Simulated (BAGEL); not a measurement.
# A workflow on BF3 (boron trifluoride)

Aim: a single-point energy (HF/def2-TZVP), then the energy (NEVPT2(2,2)/def2-TZVP) of BF3 (boron trifluoride). 

Program for the calculation: BAGEL 1.2.2.

1 further run of the same task is left out (set aside as unsound or not needed).

### Step 1. The molecule

The species is BF3 (4 atoms), meant as a singlet with charge 0. SMILES: `FB(F)F`. The B2–F3 distance was set to 2.491 Å, away from the relaxed value. At this shape a bond of the SMILES string is far longer than usual.

Bond lengths: F1–B2 1.311 Å, B2–F4 1.311 Å. Angles: F1–B2–F4 120.0°.

### Step 2. A single-point energy at HF/def2-TZVP (density fitting with svp-jkfit) (run 1)

The input, input.json:

```json
{ "bagel" : [

{
  "title" : "molecule",
  "basis" : "def2-tzvp.json",
  "df_basis" : "svp-jkfit",
  "geometry" : [
    { "atom" : "F", "xyz" : [     1.47879384,     2.47915627,     2.88174163 ] },
    { "atom" : "B", "xyz" : [     0.45106629,     2.08091539,     0.66269294 ] },
    { "atom" : "F", "xyz" : [    -0.50109868,    -2.31209881,    -0.73627509 ] },
    { "atom" : "F", "xyz" : [    -0.07569487,     3.99477331,    -0.82011846 ] }
  ]
},

{
  "title" : "hf"
},

{
  "title" : "print",
  "file" : "orbitals.molden",
  "orbitals" : true
}

]}
```

The basis set def2-TZVP is read from a file made from the Basis Set Exchange's data (not shown).

Command:

```sh
$ BAGEL_NUM_THREADS=1 BAGEL input.json > input.out
```

The log of the run:

```text
* using 1 threads per process

  ===============================================================
  ===============================================================

  *** Geometry ***

  { "atom" : "F", "xyz" : [      1.478794,      2.479156,      2.881742 ] },
  { "atom" : "B", "xyz" : [      0.451066,      2.080915,      0.662693 ] },
  { "atom" : "F", "xyz" : [     -0.501099,     -2.312099,     -0.736275 ] },
  { "atom" : "F", "xyz" : [     -0.075695,      3.994773,     -0.820118 ] },

  Number of auxiliary basis functions:      306

  Since a DF basis is specified, we compute 2- and 3-index integrals:
    o Being stored without compression. Storage requirement is 0.038 GB

  Number of basis functions:      124
  Number of electrons      :       32

    * METHOD: MOLECULE                             0.14

  *** RHF ***

  === Nuclear Repulsion ===
    90.3826469014

      * DIIS with orbital gradients will be used.

  === RHF iteration (def2-tzvp.json) ===
      0       -322.63210113          0.02784581           0.04
      1       -322.51280488          0.03177075           0.04
      2       -323.07272440          0.00487518           0.04
      3       -323.08684654          0.00126101           0.04
      4       -323.08805343          0.00027188           0.04
      5       -323.08819017          0.00010902           0.04
      6       -323.08822046          0.00005062           0.04
      7       -323.08822805          0.00002135           0.04
      8       -323.08822865          0.00001241           0.04
      9       -323.08822875          0.00000194           0.04
     10       -323.08822875          0.00000081           0.04
     11       -323.08822875          0.00000015           0.04
     12       -323.08822875          0.00000004           0.04
     13       -323.08822875          0.00000001           0.04
     14       -323.08822875          0.00000000           0.04
    * SCF iteration converged.

    * Permanent dipole moment:
           (   -0.438906,    -2.024737,    -0.644806) a.u.

    * METHOD: HF                                   0.72

    * METHOD: PRINT                                0.04

  ===============================================================
```

Wall time 1 s (1 thread of Arm Neoverse V1, shared host); peak memory 0.15 GiB.

### Step 3. A single-point energy at NEVPT2(2,2)/def2-TZVP (density fitting with svp-jkfit) (run 2)

The input, nevpt2.json:

```json
{ "bagel": [

{
  "title": "molecule",
  "basis": "def2-tzvp.json",
  "df_basis": "svp-jkfit",
  "angstrom": false,
  "geometry": [
    { "atom": "F", "xyz": [     1.47879384,     2.47915627,     2.88174163 ] },
    { "atom": "B", "xyz": [     0.45106629,     2.08091539,     0.66269294 ] },
    { "atom": "F", "xyz": [    -0.50109868,    -2.31209881,    -0.73627509 ] },
    { "atom": "F", "xyz": [    -0.07569487,     3.99477331,    -0.82011846 ] }
  ]
},

{ "title": "hf", "charge": 0 },

{ "title": "casscf", "nstate": 1, "nact": 2, "nclosed": 15, "charge": 0, "active": [16, 17], "maxiter": 200, "natocc": true },

{
  "title": "nevpt2",
  "nstate": 1,
  "nact": 2,
  "nclosed": 15,
  "charge": 0,
  "active": [16, 17],
  "maxiter": 200,
  "natocc": true,
  "ncore": 4
},

{ "title": "print", "file": "orbitals.molden", "orbitals": true }

]}
```

The basis set def2-TZVP is read from a file made from the Basis Set Exchange's data (not shown).

Command:

```sh
$ BAGEL_NUM_THREADS=1 BAGEL nevpt2.json > nevpt2.out
```

The log of the run:

```text
* using 1 threads per process

  ===============================================================
  ===============================================================

  *** Geometry ***

  { "atom" : "F", "xyz" : [      1.478794,      2.479156,      2.881742 ] },
  { "atom" : "B", "xyz" : [      0.451066,      2.080915,      0.662693 ] },
  { "atom" : "F", "xyz" : [     -0.501099,     -2.312099,     -0.736275 ] },
  { "atom" : "F", "xyz" : [     -0.075695,      3.994773,     -0.820118 ] },

  Number of auxiliary basis functions:      306

  Since a DF basis is specified, we compute 2- and 3-index integrals:
    o Being stored without compression. Storage requirement is 0.038 GB

  Number of basis functions:      124
  Number of electrons      :       32

    * METHOD: MOLECULE                             0.14

  *** RHF ***

  === Nuclear Repulsion ===
    90.3826469014

      * DIIS with orbital gradients will be used.

  === RHF iteration (def2-tzvp.json) ===
      0       -322.63210113          0.02784581           0.04
      1       -322.51280488          0.03177075           0.04
      2       -323.07272440          0.00487518           0.04
      3       -323.08684654          0.00126101           0.04
      4       -323.08805343          0.00027188           0.04
      5       -323.08819017          0.00010902           0.04
      6       -323.08822046          0.00005062           0.04
      7       -323.08822805          0.00002135           0.04
      8       -323.08822865          0.00001241           0.04
      9       -323.08822875          0.00000194           0.04
     10       -323.08822875          0.00000081           0.04
     11       -323.08822875          0.00000015           0.04
     12       -323.08822875          0.00000004           0.04
     13       -323.08822875          0.00000001           0.04
     14       -323.08822875          0.00000000           0.04
    * SCF iteration converged.

    * Permanent dipole moment:
           (   -0.438906,    -2.024737,    -0.644806) a.u.

    * METHOD: HF                                   0.71

  ---------------------------
      CASSCF calculation
  ---------------------------

    ==== Active orbitals : =====
         Orbital 16
         Orbital 17
    ============================

    * nstate   :      1
    * nclosed  :     15
    * nact     :      2
    * nvirt    :    107
  === CASSCF iteration (def2-tzvp.json) ===

    * Using the second-order algorithm

      0  0      -323.11406349     8.74e-03      0.01

      1  0      -323.15181343     2.96e-03      0.30

      2  0      -323.15726161     2.59e-03      0.30

      3  0      -323.15902256     1.46e-03      0.32

      4  0      -323.15953361     7.41e-04      0.32

      5  0      -323.15966319     3.60e-04      0.32

      6  0      -323.15969378     1.72e-04      0.32

      7  0      -323.15970074     8.13e-05      0.32

      8  0      -323.15970230     3.83e-05      0.33

      9  0      -323.15970265     1.80e-05      0.32

     10  0      -323.15970272     8.46e-06      0.33

     11  0      -323.15970274     3.98e-06      0.32

     12  0      -323.15970275     1.87e-06      0.33

     13  0      -323.15970275     8.77e-07      0.30

     14  0      -323.15970275     4.12e-07      0.31

     15  0      -323.15970275     1.93e-07      0.28

     16  0      -323.15970275     9.08e-08      0.28

     17  0      -323.15970275     4.26e-08      0.25

     18  0      -323.15970275     2.00e-08      0.26

     19  0      -323.15970275     9.40e-09      0.23

    * Second-order optimization converged. *

     guess   0:   closed 1.                   open ..

  === FCI iteration ===

      0  0      -323.05846870     1.23e-01      0.00
      1  0      -323.13904626     4.38e-02      0.00
      2  0 *    -323.15970275     6.73e-16      0.00

     * ci vector, state   0, <S^2> = 0.0000
       2.     0.9179628774
       .2    -0.3966663026

    * METHOD: CASSCF                               5.85

    * freezing 4 orbitals

  === DF-NEVPT2 calculation ===

    * 3-index integral transformation done
    * assembly done

      NEVPT2 correlation energy:   -0.7905835190      0.46

          (+0)     -0.6678727961
          (+0)'    -0.0292753559
          (+1)     -0.0243043162
          (+1)'    -0.0000000000
          (+2)     -0.0004816957
          (-1)     -0.0658890561
          (-1)'     0.0000000000
          (-2)     -0.0027602990

      NEVPT2 total energy:       -323.9502862653

    * METHOD: NEVPT2                               0.56

    * METHOD: PRINT                                0.04

  ===============================================================
```

Run time: 7.5 s. Hardware: 1 thread of Arm Neoverse V1, shared host; peak memory 0.15 GiB.

### Step 4. Results

```
                                  quantity          value
         run 1, HF/def2-TZVP: total energy  -323.08823 Eh
        run 1, HF/def2-TZVP: dipole moment         5.52 D
          run 1, HF/def2-TZVP: HOMO energy      -12.86 eV
          run 1, HF/def2-TZVP: LUMO energy       -1.18 eV
        run 1, HF/def2-TZVP: HOMO–LUMO gap       11.68 eV
run 2, NEVPT2(2,2)/def2-TZVP: total energy  -323.95029 Eh
```
